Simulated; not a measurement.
# Sn3Se2S: one candidate of a structure search, part 3 of 3

Aim: relax a trial structure of Sn3Se2S and see where it ends.

DFT PBE, scalar-relativistic, plane waves, PAW.

### Step 4. Full relaxation

The end of the coarse run is made exact in the group found at a tolerance of 0.06 Å and reduced to its primitive cell.

input.yaml

```yaml
crystal:
  lattice:
    - [2.1144743435, -6.0161060106, 0.0]
    - [2.1144743435, 6.0161060106, 0.0]
    - [0.0, 0.0, 12.7498978256]
  atoms:
    - { symbol: Sn, position: [0.3663106368, 0.6336893632, 0.9089525394] }
    - { symbol: Sn, position: [0.3734221808, 0.6265778192, 0.25] }
    - { symbol: Sn, position: [0.3663106368, 0.6336893632, 0.5910474606] }
    - { symbol: Sn, position: [0.6336893632, 0.3663106368, 0.0910474606] }
    - { symbol: Sn, position: [0.6336893632, 0.3663106368, 0.4089525394] }
    - { symbol: Sn, position: [0.6265778192, 0.3734221808, 0.75] }
    - { symbol: Se, position: [0.138876215, 0.861123785, 0.9194191245] }
    - { symbol: Se, position: [0.138876215, 0.861123785, 0.5805808755] }
    - { symbol: Se, position: [0.861123785, 0.138876215, 0.0805808755] }
    - { symbol: Se, position: [0.861123785, 0.138876215, 0.4194191245] }
    - { symbol: S, position: [0.1571825943, 0.8428174057, 0.25] }
    - { symbol: S, position: [0.8428174057, 0.1571825943, 0.75] }
basis:
  ecutwfc: 420
kpoints:
  mp_grid: { grid: [10, 10, 4] }
hamiltonian:
  xc: pbe
scf:
  occupations: { method: gaussian, width: 0.02 }
output:
  forces: true
  stress: true
  eigenvalues: true
  write_density: true
  write_potential: true
  elf: true
  volumetric_format: npy
relax:
  adjacent_minimum: "off"
  f_tol: 0.01
  max_steps: 80
  cell: { stress_tol: 0.05 }
```

Launch:

```sh
$ dft run input.yaml --threads 1 --pin off --max-ram 2560MiB --backend cpu --events-out ev --progress --plain --runs-dir out
```

The program printed:

```text
Warning: RAYON_NUM_THREADS=1 ignored (pool sized by the plan → 1); use --threads N
Engine: dft, aarch64-unknown-linux-gnu
Pseudopotentials: kind: paw
Pseudopotential: Sn, paw, valence charge 14, recommended cutoff 420 eV (normal), Sn.paw
Pseudopotential: Se, paw, valence charge 16, recommended cutoff 420 eV (normal), Se.paw
Pseudopotential: S, paw, valence charge 6, recommended cutoff 420 eV (normal), S.paw
Functional definition: PBE
  parameter kappa = 0.804
  parameter beta = 0.06672455060314922
  exchange = pbe_x(kappa = kappa, mu = beta*pi^2/3)
  correlation = pbe_c(beta = beta)
Crystal: 12 atoms, lattice volume = 324.380 Å³
Basis set: ecut = 420 eV, 6349 PW (Γ), exchange–correlation on 90×90×180 points (8 copies of the dense FFT grid, shifted against one another)
Bands: 96, of which v1, the nominal top of the filled ones, is band 80 counted from 1 (79 counted from 0)
Symmetry: 8 space group operations
Space group: Cmcm (ITA 63), of the structure as read, at distance tolerance 6.9e-5 Å
k-points: 93 of 400
Non-local potential: Sn, projectors of the file, l = 0: 2, l = 1: 2, l = 2: 2, l = 3: 2
Non-local potential: Se, projectors of the file, l = 0: 2, l = 1: 2, l = 2: 3, l = 3: 1
Non-local potential: S, projectors of the file, l = 0: 2, l = 1: 2, l = 2: 2
PAW form: soft (Blöchl's): semilocal exchange-correlation on the pseudo side does not see the compensation charge
PAW one-centre angular grid: Sn, 590 points (default); XC on 64 Gauss nodes
PAW one-centre angular grid: Se, 590 points (default); XC on 64 Gauss nodes
PAW one-centre angular grid: S, 110 points (default); XC on 64 Gauss nodes
Initial density: superposition of atomic densities (neutral atoms: chi_scale 0, normalization atom), corrected by the library's trained network
Initial wavefunctions: pseudopotential atomic-orbital guess
Functional: x = pbe(κ = 0.804, μ = 0.2195149727645171), c = pbe(β = 0.06672455060314922)
SCF iter   1: F=—  HF=-59830.839579 eV  |F-HF|=—  |Δ(HF+E_count)|=         —  Δρ=1.08e-3  dr2=3.22e-3  ethr=1.77e-3  ⟨swp⟩=6.1  Hψ=33589  notcnv=0  defer=27
preconditioner: auto → Resta (q_TF=auto, 2.425 Å⁻¹)  ε∞=2.9  [insulator: Δε(μ)=0.331 eV  Ē_g=16.423 eV  σ=0.020 eV  W_gap=1.00  n_scr=84 (ndim 8)  ℏωp=22.6 eV  f_vac=0.001  D(μ)=0.00/eV (n_scr^D=0)  ε∞_Penn≈2.9]
SCF iter   2: F=—  HF=-59830.836197 eV  |F-HF|=—  |Δ(HF+E_count)|=   3.38e-3  Δρ=6.81e-4  dr2=1.60e-3  ethr=2.02e-6  ⟨swp⟩=2.4  Hψ=18256  notcnv=0  defer=834
SCF iter   3: F=—  HF=-59830.836599 eV  |F-HF|=—  |Δ(HF+E_count)|=   4.02e-4  Δρ=2.53e-4  dr2=2.04e-4  ethr=1.00e-6  ⟨swp⟩=2.0  Hψ=13591  notcnv=0  defer=834
SCF iter   4: F=—  HF=-59830.836751 eV  |F-HF|=—  |Δ(HF+E_count)|=   1.52e-4  Δρ=8.18e-5  dr2=1.93e-5  ethr=1.27e-7  ⟨swp⟩=2.2  Hψ=11695  notcnv=0  defer=834
SCF iter   5: F=—  HF=-59830.836701 eV  |F-HF|=—  |Δ(HF+E_count)|=   4.93e-5  Δρ=2.97e-5  dr2=2.39e-6  ethr=1.21e-8  ⟨swp⟩=2.0  Hψ=15451  notcnv=0  defer=834
SCF iter   6: F=—  HF=-59830.836700 eV  |F-HF|=—  |Δ(HF+E_count)|=   1.77e-6  Δρ=1.18e-5  dr2=4.62e-7  ethr=1.49e-9  ⟨swp⟩=2.0  Hψ=15451  notcnv=0  defer=834
SCF iter   7: F=-59830.836700 eV  HF=-59830.836700 eV  |F-HF|=2.15e-9  |Δ(HF+E_count)|=   2.67e-8  Δρ=1.81e-6  dr2=1.40e-8  ethr=6.25e-11  ⟨swp⟩=14.4  Hψ=68341  notcnv=0
SCF 1 converged in 7 iterations: F = -59830.836700 eV  dr2 = 1.40e-8
relax step   1: F+E_penalty+E_count = -59830.83669959 eV  Δ(F+E_penalty+E_count) = +0.000e0 eV  max|allowed force component| = 4.660e-2 eV/Å  Δτ_max = 0.0000 Å  P = -0.022 GPa  Ω = 324.380 Å³  (7 SCF iters, dr2 threshold 1.00e-7 eV, accepted)
[... 13 lines left out ...]
relax step   2: F+E_penalty+E_count = -59830.83872916 eV  Δ(F+E_penalty+E_count) = -2.030e-3 eV  max|allowed force component| = 4.855e-2 eV/Å  Δτ_max = 0.0589 Å  P = -0.063 GPa  Ω = 322.036 Å³  energy of the carried Pulay correction = +3.668e-4 eV  (6 SCF iters, dr2 threshold 1.36e-7 eV, accepted)
[... 12 lines left out ...]
relax step   3: F+E_penalty+E_count = -59830.84079970 eV  Δ(F+E_penalty+E_count) = -2.071e-3 eV  max|allowed force component| = 4.840e-3 eV/Å  Δτ_max = 0.0313 Å  P = -0.013 GPa  Ω = 322.787 Å³  energy of the carried Pulay correction = +2.490e-4 eV  (6 SCF iters, dr2 threshold 1.47e-7 eV, accepted)
[... 12 lines left out ...]
relax step   4: F+E_penalty+E_count = -59830.84053729 eV  Δ(F+E_penalty+E_count) = +2.624e-4 eV  max|allowed force component| = 4.811e-3 eV/Å  Δτ_max = 0.0000 Å  P = -0.013 GPa  Ω = 322.787 Å³  stress off target by 1.76e-2 GPa  SCF on the basis re-selected at this cell (its energy is not comparable with the rows above)  (6 SCF iters)
basis re-selected at this cell: Δ(F+E_penalty+E_count) = +2.624e-4 eV, ΔP = -0.000 GPa vs the last step (what re-selecting the basis moved, of the pressure what is left beyond the Pulay correction that the steps carried, after the strain that the cell walked since its last selection, with what the two solves' SCF thresholds leave and, on support functions, any second-order correction that the steps lacked; it is no measure of the basis error at this ecutwfc). This SCF's stress stands 1.76e-2 GPa from its target on what of the cell is left free (relax.cell.stress_tol is 5.00e-2 GPa) and its largest allowed force component is 4.81e-3 eV/Å (relax.f_tol is 1.00e-2 eV/Å): within both
SCF converged after 6 iterations
Free energy (F): -59830.840537 eV
Harris-Foulkes:  -59830.840537 eV  (|F-HF|=0.00e0)
Internal energy: -59830.840537 eV  (E = F + TS)
E sigma→0 (E₀):  -59830.840537 eV
Fermi energy:    8.561238 eV
--- Per-component energies (eV) ---
  E_band       = -2163.584046
  E_kinetic    = 1794.185813
  E_local      = -16277.915903  (includes V_loc(G=0)·N_el)
  E_nonlocal   = -2522.788289
  E_hartree    = 8611.473852
  E_xc         = -2908.860448
  E_vxc        = -1144.563092  (∫ρ·V_xc dr)
  E_paw        = -33645.066197  (= ΣΔE_a)
  E_vpaw       = -1235.448066  (= ΣTr[D̂ρ^β])
  E_aug_tail   = -0.002437  (compensation charges beyond the density's cutoff)
  E_ewald      = -14881.866928
  E_smearing   = -0.000000  (= −TS)
  E_closure    = -0.000000  (closes the sum)
  Σ components = -59830.840537   (vs F -59830.840537, Δ=0.00e0)
--- Forces (eV/Å), atoms counted from 1 ---
  atom   1  Sn     0.00000000    -0.00098905     0.00224772
  atom   2  Sn     0.00000000     0.00264932     0.00000000
  atom   3  Sn     0.00000000    -0.00098905    -0.00224772
  atom   4  Sn     0.00000000     0.00098905    -0.00224772
  atom   5  Sn     0.00000000     0.00098905     0.00224772
  atom   6  Sn     0.00000000    -0.00264932    -0.00000000
  atom   7  Se     0.00000000     0.00165254    -0.00243498
  atom   8  Se     0.00000000     0.00165254     0.00243498
  atom   9  Se     0.00000000    -0.00165254     0.00243498
  atom  10  Se     0.00000000    -0.00165254    -0.00243498
  atom  11  S      0.00000000    -0.00481118    -0.00000000
  atom  12  S      0.00000000     0.00481118     0.00000000
  max |Σ_I F_I| component: 2.60e-18 eV/Å
--- Stress (GPa, compression-positive) ---
       -0.008006      -0.000000      -0.000000
       -0.000000      -0.013004       0.000000
       -0.000000       0.000000      -0.017571
  P = ⅓ Tr σ = -0.0129 GPa (-0.129 kbar)
--- Band table (eV; the first three rows and the last of 93) ---
  k-point 0: bands = ["-38.9867", "-38.9866", "-38.9866", "-38.9866", "-38.9853", "-38.9853", "-38.9851", "-38.9851", "-38.9849", "-38.9849", "-38.9849", "-38.9849", "-38.9808", "-38.9808", "-38.9808", "-38.9807", "-38.9804", "-38.9804", "-38.9802", "-38.9802", "-13.1216", "-13.1200", "-13.1143", "-13.1136", "-13.1130", "-13.1129", "-13.1085", "-13.1081", "-13.0913", "-13.0855", "-13.0823", "-13.0805", "-13.0793", "-13.0792", "-13.0791", "-13.0777", "-13.0712", "-13.0685", "-13.0659", "-13.0651", "-13.0628", "-13.0622", "-13.0615", "-13.0594", "-13.0428", "-13.0400", "-13.0267", "-13.0266", "-13.0213", "-13.0187", "-5.2914", "-4.8088", "-4.7647", "-4.0222", "-3.9302", "-3.8447", "1.1738", "1.1896", "1.7464", "1.8275", "2.2623", "3.0584", "3.4491", "4.1096", "4.1895", "4.8640", "5.1348", "5.4444", "5.6083", "5.7491", "6.1468", "6.1554", "6.4367", "6.4723", "6.7014", "7.2435", "7.5136", "7.5155", "7.6354", "7.6637", "10.0546", "10.0810", "10.2296", "10.3137", "10.3202", "10.3320", "10.9715", "11.1227", "11.9382", "12.2824", "12.3345", "12.8703", "12.8953", "12.9130", "13.0587", "13.0912"]
[... 3 lines left out ...]
--- Relaxed structure (3 steps of the walk, 3 accepted, 1 SCFs on fresh bases) ---
  F+E_penalty+E_count = -59830.84053729 eV   max|allowed force component| = 4.811e-3 eV/Å   (the final SCF, on the basis selected at the relaxed cell)
  cell:  # Å, volume = 322.7874 Å³
    - [2.116278056115074, -5.991693169513794, 1.0037205273775089e-19]
    - [2.116278056115074, 5.991693169513794, 1.0037205273777316e-19]
    - [6.052253227314699e-19, 2.358701186410856e-32, 12.728118994634574]
  atoms:
    - { symbol: Sn, position: [0.36787189132603426, 0.6321281086739657, 0.9089661302632568] }
    - { symbol: Sn, position: [0.3757161924960243, 0.6242838075039757, 0.24999999999999997] }
    - { symbol: Sn, position: [0.36787189132603426, 0.6321281086739657, 0.5910338697367429] }
    - { symbol: Sn, position: [0.6321281086739657, 0.36787189132603426, 0.09103386973674296] }
    - { symbol: Sn, position: [0.6321281086739657, 0.36787189132603426, 0.408966130263257] }
    - { symbol: Sn, position: [0.6242838075039757, 0.3757161924960243, 0.7499999999999998] }
    - { symbol: Se, position: [0.13955705876559565, 0.8604429412344043, 0.9194283103325281] }
    - { symbol: Se, position: [0.13955705876559565, 0.8604429412344043, 0.5805716896674715] }
    - { symbol: Se, position: [0.8604429412344043, 0.13955705876559565, 0.0805716896674716] }
    - { symbol: Se, position: [0.8604429412344043, 0.13955705876559565, 0.4194283103325283] }
    - { symbol: S, position: [0.15877955695527723, 0.8412204430447228, 0.24999999999999997] }
    - { symbol: S, position: [0.8412204430447228, 0.15877955695527723, 0.7499999999999998] }
```

Run time: 12 min. Hardware: 1 thread of Arm Neoverse V2, shared host; peak memory 1.9 GiB.

Relaxation path:

```csv
step,energy from step 1 (eV/cell),largest force component (eV/Å),pressure (GPa),volume (Å³)
1,0.0000,0.0466,-0.02,324.38
2,-0.0020,0.0485,-0.06,322.04
3,-0.0041,0.0048,-0.01,322.79
4,-0.0038,0.0048,-0.01,322.79
```

Step 1 is the start. Step 4 repeats the geometry before it on a plane-wave basis chosen anew for that cell, so its energy need not be comparable with the rows above.

Lengths and angles in the start's conventional setting:

|  | before | after | change |
| --- | --- | --- | --- |
| a (Å) | 4.229 | 4.233 | +0.1 % |
| b (Å) | 12.032 | 11.983 | -0.4 % |
| c (Å) | 12.750 | 12.728 | -0.2 % |
| volume (Å³/atom) | 27.03 | 26.90 | -0.5 % |
| shortest distance (Å) | 2.602 | 2.600 | -0.1 % |
| space group (0.01 Å) | Cmcm | Cmcm | same |

Forces and stress were held to the start's 8 operations: a distortion of lower symmetry was not tested.

Axes a, b and c in the maps are those of this run's conventional cell (a, b, c = 4.233, 11.983, 12.728 Å).

Density in a lattice plane of the grid's cell (edges 11.98 and 12.73 Å, at 0.000 of the third edge), which holds Sn and Se and S.

Ten even steps from ' ' (0.03 e/Å³) to '@' (24.54 e/Å³):
```
                            ..      ..==    
                          ::++..    ..@@..  
                                            
                ..                          
                ++--                        
                ..                          
                                            
                          ::++..    ..@@..  
                            ..      ..==    
                                            
      ==..      ..                          
    ..@@..    ..++::                        
                                            
                            ..              
                          --++              
                            ..              
                                            
    ..@@..    ..++::                        
      ==..      ..                          
                                            
```
Columns run along the first of these edges and rows up along the second, over one cell in 22 and 20 even steps from the bottom left corner. Atoms in the plane (fractional): Sn at (0.63, 0.91), Sn at (0.62, 0.25), Sn at (0.63, 0.59), Sn at (0.37, 0.09), Sn at (0.37, 0.41), Sn at (0.38, 0.75), Se at (0.86, 0.92), Se at (0.86, 0.58), Se at (0.14, 0.08), Se at (0.14, 0.42), S at (0.84, 0.25), S at (0.16, 0.75).

ELF in the same plane.

Values, 12 rows by 12 columns:
```
0.23 0.04 0.06 0.02 0.05 0.05 0.42 0.17 0.04 0.61 0.31 0.79
0.03 0.53 0.79 0.32 0.25 0.36 0.19 0.39 0.30 0.25 0.71 0.67
0.04 0.86 0.01 0.78 0.08 0.07 0.54 0.05 0.05 0.02 0.05 0.04
0.03 0.53 0.79 0.32 0.25 0.36 0.19 0.39 0.30 0.25 0.71 0.67
0.23 0.04 0.06 0.02 0.05 0.05 0.42 0.17 0.04 0.61 0.31 0.79
0.04 0.71 0.74 0.26 0.25 0.36 0.09 0.36 0.25 0.26 0.74 0.71
0.23 0.79 0.31 0.61 0.04 0.17 0.42 0.05 0.05 0.02 0.06 0.04
0.03 0.67 0.71 0.25 0.30 0.39 0.19 0.36 0.25 0.32 0.79 0.53
0.04 0.04 0.05 0.02 0.05 0.05 0.54 0.07 0.08 0.78 0.01 0.86
0.03 0.67 0.71 0.25 0.30 0.39 0.19 0.36 0.25 0.32 0.79 0.53
0.23 0.79 0.31 0.61 0.04 0.17 0.42 0.05 0.05 0.02 0.06 0.04
0.04 0.71 0.74 0.26 0.25 0.36 0.09 0.36 0.25 0.26 0.74 0.71
```
Columns run along the first of these edges and rows up along the second, over one cell in 12 and 12 even steps from the bottom left corner. Atoms in the plane (fractional): Sn at (0.63, 0.91), Sn at (0.62, 0.25), Sn at (0.63, 0.59), Sn at (0.37, 0.09), Sn at (0.37, 0.41), Sn at (0.38, 0.75), Se at (0.86, 0.92), Se at (0.86, 0.58), Se at (0.14, 0.08), Se at (0.14, 0.42), S at (0.84, 0.25), S at (0.16, 0.75).

Both are smooth fields of the valence electrons: close to the nuclei they are not physical.

Maxima of ELF outside the ion cores: 0.88 in the shell around S, 0.8 Å from S; 0.82 in the shell around Se, 0.9 Å from Se; 0.57 beside Sn, off the lines to its neighbours, 1.4 Å from Sn.

### Step 5. Changing settings: eigensolver.kind davidson

input.yaml

```yaml
crystal:
  lattice:
    - [2.1162780561, -5.9916931695, 0.0]
    - [2.1162780561, 5.9916931695, 0.0]
    - [0.0, 0.0, 12.7281189946]
  atoms:
    - { symbol: Sn, position: [0.3678718913, 0.6321281087, 0.9089661303] }
    - { symbol: Sn, position: [0.3757161925, 0.6242838075, 0.25] }
    - { symbol: Sn, position: [0.3678718913, 0.6321281087, 0.5910338697] }
    - { symbol: Sn, position: [0.6321281087, 0.3678718913, 0.0910338697] }
    - { symbol: Sn, position: [0.6321281087, 0.3678718913, 0.4089661303] }
    - { symbol: Sn, position: [0.6242838075, 0.3757161925, 0.75] }
    - { symbol: Se, position: [0.1395570588, 0.8604429412, 0.9194283103] }
    - { symbol: Se, position: [0.1395570588, 0.8604429412, 0.5805716897] }
    - { symbol: Se, position: [0.8604429412, 0.1395570588, 0.0805716897] }
    - { symbol: Se, position: [0.8604429412, 0.1395570588, 0.4194283103] }
    - { symbol: S, position: [0.158779557, 0.841220443, 0.25] }
    - { symbol: S, position: [0.841220443, 0.158779557, 0.75] }
basis:
  ecutwfc: 420
kpoints:
  mp_grid: { grid: [10, 10, 4] }
hamiltonian:
  xc: pbe
scf:
  occupations: { method: gaussian, width: 0.02 }
  eigensolver: { kind: davidson }
output:
  forces: true
  eigenvalues: true
  stress: true
```

Launch:

```sh
$ dft run input.yaml --threads 1 --pin off --max-ram 2560MiB --backend cpu --events-out ev --progress --plain --runs-dir out
```

The program printed (excerpt; [...] marks lines left out):

```text
Warning: RAYON_NUM_THREADS=1 ignored (pool sized by the plan → 1); use --threads N
[...]
[... 5 set-up lines as earlier in the session ...]
[...]
Crystal: 12 atoms, lattice volume = 322.787 Å³
[...]
  atom   5  Sn     0.00000000     0.00096769     0.00225407
  atom   6  Sn     0.00000000    -0.00267453     0.00000000
  atom   7  Se     0.00000000     0.00165099    -0.00243365
  atom   8  Se     0.00000000     0.00165099     0.00243365
[...]
--- Stress (GPa, compression-positive) ---
       -0.008015       0.000000       0.000000
        0.000000      -0.013029       0.000000
        0.000000       0.000000      -0.017567
  P = ⅓ Tr σ = -0.0129 GPa (-0.129 kbar)
--- Band table (eV; the first three rows and the last of 93) ---
[...]
```

Wall time 4 min (1 thread of Arm Neoverse V2, shared host); peak memory 1.6 GiB.

| run | ending | energy change | pressure (GPa) | gap (eV) | force (eV/Å) | cycles | time |
| --- | --- | --- | --- | --- | --- | --- | --- |
| step 4 | converged | 0 | 0.0 | 0.26 | 0.00 | - | 12 min |
| variant | converged | 0.0 meV/atom | 0.0 | 0.26 | 0.00 | 7 | 4 min |

The changed solver doesn't alter the result here (within 0.5 meV/atom).

### Step 6. Outcome

The summary covers parts 1 to 3. Changes of volume or cell count from the first structure of part 1.

| quantity | value |
| --- | --- |
| symmetry at the end (tolerance 0.02 Å) | space group Cmcm (No. 63) |
| conventional cell | a = 4.233 Å, b = 11.983 Å, c = 12.728 Å, α = 90.00°, β = 90.00°, γ = 90.00° |
| volume | 26.90 Å³/atom |
| energy over the elements, grey Sn | -0.43 eV/atom |
| gap on the mesh | 0.26 eV |

**Reading.** The space group Cmcm (No. 63) is kept, and the volume per atom shrinks by 1.8 % from the first guess. A negative formation energy is needed for stability but isn't enough; other structures and compounds were not set against it here. No finished test with a distortion of lower symmetry is shown, so the end may be a saddle point.

Spin-orbit coupling is left out, though the cell holds Sn; it can move the gap.
